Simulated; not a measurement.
# Al2GaSb3: what a guessed cell relaxes into

Aim: relax a trial structure of Al2GaSb3 and see where it ends.

Program: an electronic-structure code. Level of theory: DFT PBE, scalar-relativistic, plane waves, PAW. These are calculated values, not measurements.

## (1) Starting point

The structure is hexagonal, space group P6_3mc (No. 186). The conventional cell has a = 4.027 Å, b = 4.027 Å, c = 19.946 Å, α = 90.00°, β = 90.00°, γ = 120.00°. Al (site symmetry 3m) has 4 Sb at 2.47 to 2.48 Å as nearest neighbours. Ga (site symmetry 3m) has 4 Sb at 2.47 to 2.48 Å as nearest neighbours. Around Sb (site symmetry 3m) lie 4 Al at 2.47 to 2.48 Å. Sb (site symmetry 3m) has 3 Al at 2.47 Å and 1 Ga at 2.48 Å as nearest neighbours. Sb (site symmetry 3m) has 3 Ga at 2.47 Å and 1 Al at 2.48 Å as nearest neighbours.

Structure file:

```
CELL_PARAMETERS angstrom
4.02719 0.00000 0.00000
-2.01359 3.48764 0.00000
0.00000 0.00000 19.94606
ATOMIC_POSITIONS crystal
Al 0.66667 0.33333 0.16689
Al 0.66667 0.33333 0.83356
Al 0.33333 0.66667 0.33356
Al 0.33333 0.66667 0.66689
Ga 0.66667 0.33333 0.50023
Ga 0.33333 0.66667 0.00023
Sb 0.66667 0.33333 0.29141
Sb 0.66667 0.33333 0.62474
Sb 0.66667 0.33333 0.95807
Sb 0.33333 0.66667 0.12474
Sb 0.33333 0.66667 0.45807
Sb 0.33333 0.66667 0.79141
```

The start is an ordering of an alloy on its end members' structure types: elements ordered on the sites of the GaSb type, Al/Ga on Ga (P6_3mc, No. 186).

## (2) A first look at the guess

Contents of input.yaml:

```yaml
crystal:
  lattice:
    - [4.02718533, 0.0, 0.0]
    - [-2.01359267, 3.4876448, 0.0]
    - [0.0, 0.0, 19.9460582]
  atoms:
    - { symbol: Al, position: [0.66666667, 0.33333333, 0.16689436] }
    - { symbol: Al, position: [0.66666667, 0.33333333, 0.83356102] }
    - { symbol: Al, position: [0.33333333, 0.66666667, 0.33356102] }
    - { symbol: Al, position: [0.33333333, 0.66666667, 0.66689436] }
    - { symbol: Ga, position: [0.66666667, 0.33333333, 0.50022769] }
    - { symbol: Ga, position: [0.33333333, 0.66666667, 0.00022769] }
    - { symbol: Sb, position: [0.66666667, 0.33333333, 0.29140564] }
    - { symbol: Sb, position: [0.66666667, 0.33333333, 0.62473897] }
    - { symbol: Sb, position: [0.66666667, 0.33333333, 0.9580723] }
    - { symbol: Sb, position: [0.33333333, 0.66666667, 0.12473897] }
    - { symbol: Sb, position: [0.33333333, 0.66666667, 0.4580723] }
    - { symbol: Sb, position: [0.33333333, 0.66666667, 0.79140564] }
basis:
  ecutwfc: 420
kpoints:
  mp_grid: { grid: [6, 6, 1] }
hamiltonian:
  xc: pbe
scf:
  occupations: { method: gaussian, width: 0.1 }
  lower_state_search: "off"
output:
  forces: true
  stress: true
  eigenvalues: true
```

The run is started by

```sh
$ dft run input.yaml --threads 1 --pin off --max-ram 2560MiB --backend cpu --events-out ev --progress --plain --runs-dir out
```

Further runs follow: a loose first relaxation; full relaxation.

What does the calculation give? Wanted: conventional cell; volume; energy over the elements; gap on the mesh.

As calculated:

```
                              quantity                                                                        value
symmetry at the end (tolerance 0.02 Å)                                                 space group P6_3mc (No. 186)
                     conventional cell  a = 4.386 Å, b = 4.386 Å, c = 21.673 Å, α = 90.00°, β = 90.00°, γ = 120.00°
                                volume                                                                30.09 Å³/atom
              energy over the elements                                                                -0.16 eV/atom
                       gap on the mesh                                                                      0.32 eV
```

In words: The space group P6_3mc (No. 186) is kept, and the volume per atom grows by 28.9 % from the first guess. It lies below the elements, which doesn't yet make it stable: competing phases were not computed in this session. No finished test with a distortion of lower symmetry is shown, so the end may be a saddle point. Spin-orbit coupling is left out, which matters for the bands of Sb.

Wall times with 12 atoms in the input, where recorded: PBE single point, 6.4 s; PBE cell relaxation (2 runs), 51 s to 4 min each. They ran on one thread of Intel Xeon 6975P-C (Granite Rapids). This isn't a like-for-like benchmark. The hosts were shared, so the times are rough. The program was a development build.
